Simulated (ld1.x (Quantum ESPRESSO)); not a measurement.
# A TM potential for francium, from input to tests

Task: generate the file, and judge it by its errors in other configurations, its logarithmic derivatives, its ghosts and its cutoff.

Program: ld1.x (Quantum ESPRESSO) 7.5. Reference atom: PBE, scalar-relativistic, spherical and spin-unpolarised. All values are calculated.

## 1. Settings

Typed settings, in words:

```json
{
  "element": "francium (Fr, Z = 87)",
  "type": "norm-conserving Troullier–Martins (Kleinman–Bylander form)",
  "frozen core": "[Rn]",
  "valence charge": "1",
  "reference configuration": "7s1 7p0",
  "partial waves": "7s (bound): rc 3.70 bohr; 6d channel at 0.3 Ry: rc 3.75 bohr; 7p (bound, empty): rc 4.20 bohr",
  "local potential": "the p channel",
  "core correction": "Bessel-smoothed model core inside 2.85 bohr"
}
```

The nodes and maxima of the atom's own shells, from an earlier all-electron run, set the scale for the radii.

All-electron outer shells of the reference configuration (PBE, scalar-relativistic, ld1.x):

```csv
shell,level (eV),outermost node (bohr),outermost maximum (bohr)
6p,-12.21,1.01,1.93
7s,-2.17,2.12,4.58
7p,-0.61,2.81,7.00
6d,-0.22,1.29,4.81
```

## 2. Generating the potential

Fr.in

```
 &input
   title='Fr', zed=87., rel=1, dft='PBE', iswitch=3,
   config='[Rn] 6d-2 7s1 7p0',
   nld=3, rlderiv=4.55, eminld=-2.0, emaxld=5.0, deld=0.02
 /
 &inputp
   pseudotype=2, tm=.true., lloc=1,
   nlcc=.true., new_core_ps=.true., rcore=2.85,
   file_pseudopw='Fr.UPF', file_wfcaegen='ae.wfc', file_wfcncgen='nc.wfc', file_beta='beta', file_chi='chi'
 /
3
7S  1  0   1.00   0.00  3.70  3.70  0.0
6D  3  2  -2.00   0.30  3.75  3.75  0.0
7P  2  1   0.00   0.00  4.20  4.20  0.0
 &test
   configts(1)='7s1 7p0'
 /
```

Started as:

```
$ ld1.x < Fr.in > Fr.out
```

The output, Fr.out (without the banner and most projector matrices):

```text
     Program LD1 v.7.5
     --------------------------- All-electron run ----------------------------

     Fr
     scalar relativistic calculation

     atomic number is 87.00
     dft =PBE   lsd =0 sic =0 latt =0  beta=0.20 tr2=1.0E-14
     Exchange-correlation= PBE
                           (   1   4   3   4   0   0   0)
     mesh =1287 r(mesh) = 100.39294 a.u. xmin = -7.00 dx = 0.01250
     1 Ry =  13.60569312 eV, c = 137.03599908

     n l     nl                  e(Ry)          e(Ha)          e(eV)
     1 0     1S 1( 2.00)     -7454.2557     -3727.1278   -101420.3152
     2 0     2S 1( 2.00)     -1363.6448      -681.8224    -18553.3321
     2 1     2P 1( 6.00)     -1152.1225      -576.0612    -15675.4247
     3 0     3S 1( 2.00)      -336.3703      -168.1851     -4576.5508
     3 1     3P 1( 6.00)      -276.7859      -138.3930     -3765.8646
     4 0     4S 1( 2.00)       -81.3830       -40.6915     -1107.2723
     4 1     4P 1( 6.00)       -61.8903       -30.9452      -842.0611
     3 2     3D 1(10.00)      -220.7715      -110.3858     -3003.7498
     5 0     5S 1( 2.00)       -16.3009        -8.1504      -221.7846
     5 1     5P 1( 6.00)       -10.5502        -5.2751      -143.5433
     4 2     4D 1(10.00)       -40.8189       -20.4095      -555.3701
     6 0     6S 1( 2.00)        -2.0914        -1.0457       -28.4553
     5 2     5D 1(10.00)        -4.2350        -2.1175       -57.6198
     4 3     4F 1(14.00)       -17.9464        -8.9732      -244.1736
     6 1     6P 1( 6.00)        -0.8972        -0.4486       -12.2075
     7 0     7S 1( 1.00)        -0.1594        -0.0797        -2.1693
     7 1     7P 1( 0.00)        -0.0445        -0.0223        -0.6055

     final scf error:  1.7E-15 reached in  26 iterations

     Etot =  -48517.208602 Ry,  -24258.604301 Ha, -660110.251428 eV

     Ekin =   55907.774861 Ry,   27953.887430 Ha,  760664.027947 eV
     Encl = -121919.753412 Ry,  -60959.876706 Ha,-1658802.750553 eV
     Eh   =   18350.519882 Ry,    9175.259941 Ha,  249671.542162 eV
     Exc  =    -855.749933 Ry,    -427.874967 Ha,  -11643.070984 eV

     normalization and overlap integrals

     s(1S/1S) =  1.000000  <r> =   0.0148  <r2> =    0.0003  r(max) =   0.0090
     s(2S/2S) =  1.000000  <r> =   0.0622  <r2> =    0.0046  r(max) =   0.0528
     s(2P/2P) =  1.000000  <r> =   0.0572  <r2> =    0.0040  r(max) =   0.0443
     s(3S/3S) =  1.000000  <r> =   0.1604  <r2> =    0.0295  r(max) =   0.1491
     s(3P/3P) =  1.000000  <r> =   0.1635  <r2> =    0.0310  r(max) =   0.1491
     s(4S/4S) =  1.000000  <r> =   0.3501  <r2> =    0.1382  r(max) =   0.3317
     s(4P/4P) =  1.000000  <r> =   0.3751  <r2> =    0.1597  r(max) =   0.3531
     s(3D/3D) =  1.000000  <r> =   0.1484  <r2> =    0.0258  r(max) =   0.1220
     s(5S/5S) =  1.000000  <r> =   0.7497  <r2> =    0.6284  r(max) =   0.7023
     s(5P/5P) =  1.000000  <r> =   0.8475  <r2> =    0.8070  r(max) =   0.7859
     s(4D/4D) =  1.000000  <r> =   0.3914  <r2> =    0.1764  r(max) =   0.3576
     s(6S/6S) =  1.000000  <r> =   1.7622  <r2> =    3.4830  r(max) =   1.5826
     s(5D/5D) =  1.000000  <r> =   1.0341  <r2> =    1.2213  r(max) =   0.9018
     s(4F/4F) =  1.000000  <r> =   0.3972  <r2> =    0.1863  r(max) =   0.3156
     s(6P/6P) =  1.000000  <r> =   2.2592  <r2> =    5.7989  r(max) =   1.9330
     s(7S/7S) =  1.000000  <r> =   5.5138  <r2> =   34.7146  r(max) =   4.5795
     s(7P/7P) =  1.000000  <r> =   8.5605  <r2> =   84.0923  r(max) =   7.0048

     ------------------------ End of All-electron run ------------------------

     --------------------- Generating NC pseudopotential ---------------------

      Generating local pot.: lloc=1, matching radius rcloc =   4.2000

      Computing core charge for nlcc:

       r > 2.88 : true rho core
      Core charge pseudized with two Bessel functions
      Integrated core pseudo-charge :  11.45

      Wfc   7S  rcut= 3.703  Using Troullier-Martins method

      Wfc   6D  rcut= 3.797  Using Troullier-Martins method

     ------------------- End of pseudopotential generation -------------------

     [... the all-electron block is printed once more ...]


     Computing logarithmic derivative in   4.55107
     Computing logarithmic derivative in   4.55107
     Computing the partial wave expansion
     R is outside the sphere for l=    0 j= 0.00
       no projector for channel:   1
     R is outside the sphere for l=    2 j= 0.00

     ---------------------- Testing the pseudopotential ----------------------

     Fr
     scalar relativistic calculation

     atomic number is 87.00   valence charge is  1.00
     dft =PBE   lsd =0 sic =0 latt =0  beta=0.20 tr2=1.0E-14
     mesh =1287 r(mesh) = 100.39294 xmin = -7.00 dx = 0.01250

     n l     nl             e AE (Ry)        e PS (Ry)    De AE-PS (Ry)
     1 0     7S   1( 1.00)       -0.15944       -0.15944       -0.00000
     2 1     7P   1( 0.00)       -0.04450       -0.04467        0.00016

     eps = 2.3E-16  iter =  3

     Etot =  -48517.208602 Ry,  -24258.604301 Ha, -660110.251428 eV
     Etotps =   -10.247398 Ry,      -5.123699 Ha,    -139.422950 eV

     Ekin =       0.088528 Ry,       0.044264 Ha,       1.204480 eV
     Encl =      -0.140551 Ry,      -0.070275 Ha,      -1.912289 eV
     Ehrt =       0.163520 Ry,       0.081760 Ha,       2.224803 eV
     Ecxc =     -10.193728 Ry,      -5.096864 Ha,    -138.692735 eV
     (Ecc =      -9.948422 Ry,      -4.974211 Ha,    -135.355177 eV)
     Epseu=      -0.165167 Ry,      -0.082583 Ha,      -2.247209 eV

     ---------------------- End of pseudopotential test ----------------------
```

It took 0.77 s on 1 thread of Neoverse-V2, shared host. (Generation and the later configuration tests together.)

All-electron and pseudo partial waves u(r) = r·R(r), from the program's wave files:

```csv
r (bohr),7p AE,7p PS
0.210,-0.0220,0.0061
0.420,-0.0036,0.0230
0.630,0.0784,0.0464
0.840,0.0520,0.0707
1.050,-0.0208,0.0904
1.260,-0.0866,0.1019
1.470,-0.1273,0.1047
1.680,-0.1424,0.1008
1.890,-0.1370,0.0933
2.100,-0.1169,0.0854
2.310,-0.0873,0.0793
2.520,-0.0522,0.0764
2.730,-0.0144,0.0777
2.940,0.0239,0.0838
3.150,0.0616,0.0955
3.360,0.0977,0.1134
3.570,0.1318,0.1370
3.780,0.1636,0.1646
3.990,0.1930,0.1931
4.200,0.2200,0.2200
4.410,0.2445,0.2445
4.620,0.2667,0.2667
4.830,0.2866,0.2866
5.040,0.3043,0.3043
5.250,0.3198,0.3198
5.460,0.3332,0.3332
```

## 3. Configuration tests

Fr.test.in

```
 &input
   title='Fr', zed=87., rel=1, dft='PBE', iswitch=2,
   config='[Rn] 6d-2 7s1 7p0'
 /
 &test
   file_pseudo='Fr.UPF', nconf=3,
   configts(1)='7s1 7p0',
   configts(2)='7s0.5 7p0',
   configts(3)='7s0 7p1'
 /
```

Started as:

```
$ ld1.x < Fr.test.in > Fr.test.out
```

Fr.test.out, the pseudopotential blocks:

```text
     ---------------------- Testing the pseudopotential ----------------------

     Fr
     scalar relativistic calculation

     atomic number is 87.00   valence charge is  1.00
     dft =PBE   lsd =0 sic =0 latt =0  beta=0.20 tr2=1.0E-14
     mesh =1287 r(mesh) = 100.39294 xmin = -7.00 dx = 0.01250

     n l     nl             e AE (Ry)        e PS (Ry)    De AE-PS (Ry)
     1 0     7S   1( 1.00)       -0.15944       -0.15944       -0.00000
     2 1     7P   1( 0.00)       -0.04450       -0.04467        0.00016

     eps = 1.2E-16  iter =  3

     Etot =  -48517.208602 Ry,  -24258.604301 Ha, -660110.251427 eV
     Etotps =   -10.247398 Ry,      -5.123699 Ha,    -139.422950 eV

     Ekin =       0.088528 Ry,       0.044264 Ha,       1.204480 eV
     Encl =      -0.140551 Ry,      -0.070275 Ha,      -1.912289 eV
     Ehrt =       0.163520 Ry,       0.081760 Ha,       2.224803 eV
     Ecxc =     -10.193728 Ry,      -5.096864 Ha,    -138.692735 eV
     (Ecc =      -9.948422 Ry,      -4.974211 Ha,    -135.355177 eV)
     Epseu=      -0.165167 Ry,      -0.082583 Ha,      -2.247209 eV

     ---------------------- End of pseudopotential test ----------------------

     ---------------------- Testing the pseudopotential ----------------------

     Fr
     [...]
     n l     nl             e AE (Ry)        e PS (Ry)    De AE-PS (Ry)
     1 0     7S   1( 0.50)       -0.29443       -0.29632        0.00189
     2 1     7P   1( 0.00)       -0.14746       -0.14976        0.00230

     eps = 4.5E-15  iter =  4

     Etot =  -48517.095869 Ry,  -24258.547934 Ha, -660108.717608 eV
     Etotps =   -10.134273 Ry,      -5.067136 Ha,    -137.883802 eV
     dEtot_ae =       0.112734 Ry
     dEtot_ps =       0.113125 Ry,   Delta E=      -0.000392 Ry

     [...]
     ---------------------- End of pseudopotential test ----------------------

     ---------------------- Testing the pseudopotential ----------------------

     Fr
     [...]
     n l     nl             e AE (Ry)        e PS (Ry)    De AE-PS (Ry)
     1 0     7S   1( 0.00)       -0.21564       -0.21565        0.00001
     2 1     7P   1( 1.00)       -0.09354       -0.09304       -0.00050

     eps = 4.8E-15  iter = 11

     Etot =  -48517.090508 Ry,  -24258.545254 Ha, -660108.644679 eV
     Etotps =   -10.128766 Ry,      -5.064383 Ha,    -137.808877 eV
     dEtot_ae =       0.118094 Ry
     dEtot_ps =       0.118632 Ry,   Delta E=      -0.000538 Ry

     [...]
     ---------------------- End of pseudopotential test ----------------------
```

The tests as a table, with energies relative to 7s1 7p0.

```tsv
valence configuration	charge	ΔE all-electron (eV)	error AE − PS (meV)
7s0.5 7p0	+0.5	1.534	-5.3
7s0 7p1	0	1.607	-7.3
```

## 4. Logarithmic derivatives

Taken from the files of the generation run. The phase is arctan(r·u′/u) with u = r·R, unwrapped, with energies in Ry. A pole is an energy at which the radial function vanishes at the test radius. The pseudo phase is shifted by a multiple of π to meet the all-electron one at the reference energy. Levels narrower than the energy grid can be missing from the poles. The last column is the largest difference on the grid between −1 and +1 Ry.

```tsv
channel	radius (bohr)	reference (Ry)	poles AE	poles PS	window around the reference with phases within 0.05 rad (Ry)	largest difference near zero (rad)
s	4.55	-0.16	0.68, 3.85	0.71, 2.88	below 1.8	0.012
p	4.55	-0.04	-0.85, 1.45, 4.90	0.20, 2.28, 4.77	-0.5 to 0.1	2.594
d	4.55	0.30	0.43, 2.79	0.44, 3.22	0.1 to 0.9	0.125
```

Phases (rad) along the scan:

```csv
E (Ry),p AE,p PS,s AE,s PS
-2.00,1.402,-1.731,1.415,1.406
-1.52,1.366,-1.754,1.370,1.371
-1.04,1.203,-1.790,1.308,1.310
-0.56,-1.803,-1.854,1.133,1.135
-0.08,-2.030,-2.032,-0.486,-0.484
0.40,-3.597,-5.360,-1.466,-1.459
0.88,-4.535,-7.130,-1.624,-1.613
1.36,-4.694,-7.644,-1.748,-1.728
1.84,-4.782,-7.782,-2.104,-2.143
2.32,-4.891,-7.860,-4.186,-4.479
2.80,-5.292,-7.944,-4.559,-4.694
3.28,-7.416,-8.272,-4.653,-4.795
3.76,-7.713,-10.767,-4.704,-4.958
4.24,-7.795,-10.934,-4.745,-6.364
4.72,-7.840,-10.991,-4.790,-7.605
```

## 5. Plane-wave convergence, by spherical Bessel functions

This step uses the generator's waves and projectors in a separate script. Basis: spherical Bessel functions vanishing at 20 bohr, q² up to the cutoff; potential fixed at the reference.

All-electron valence levels (Ry): 7s -0.1594, 7p -0.0445. The lowest levels of each channel (Ry) by cutoff; the last column sums, over occupied levels, occupation times the distance from the level at 400 Ry. A positive value at high cutoff is not a bound level.

```csv
cutoff (Ry),s #1,s #2,d #1,p #1,f #1,Σ f·Δε (mRy)
6,-2.3763,-0.1591,-0.0099,-0.0425,0.0783,0.3
8,-2.4207,-0.1592,-0.0103,-0.0430,0.0782,0.3
10,-2.4379,-0.1593,-0.0104,-0.0431,0.0782,0.1
400,-2.4499,-0.1594,-0.0105,-0.0436,0.0782,0.0
```

The sum stays within 10 mRy from 6 Ry or less and within 1 mRy from 6 Ry or less. The sum leaves out empty levels, which can need more. Ghost test: ghost state, bound below the all-electron valence or empty levels of the same l: s at -33.3 eV.

## 6. Summary of results

| quantity | value |
| --- | --- |
| cutoffs for 10 and 1 mRy, occupied levels | 6 Ry or less and 6 Ry or less |
| bound ghosts | s at -33.33 eV |
| largest test error (AE − PS) | -7.3 meV, for 7s0 7p1 |
| largest phase difference near zero energy, channels read | 2.594 rad |

What this shows: It has a bound ghost (s), a state that the atom doesn't have, and that rules the file out. By total energies transferability is good: the largest error is 7.3 meV on 1.6 eV, for 7s0 7p1. Atomic tests can pass in spite of a ghost, since they solve only for the levels asked. By its cutoff, 6 Ry or less for the looser tolerance, it is soft on the atom at that tolerance. The pseudo curves have a pole with no partner nearby in the atom's: p at 0.20 Ry. At positive energy that is a spurious or a displaced resonance. All of this concerns the isolated atom, not yet a solid.
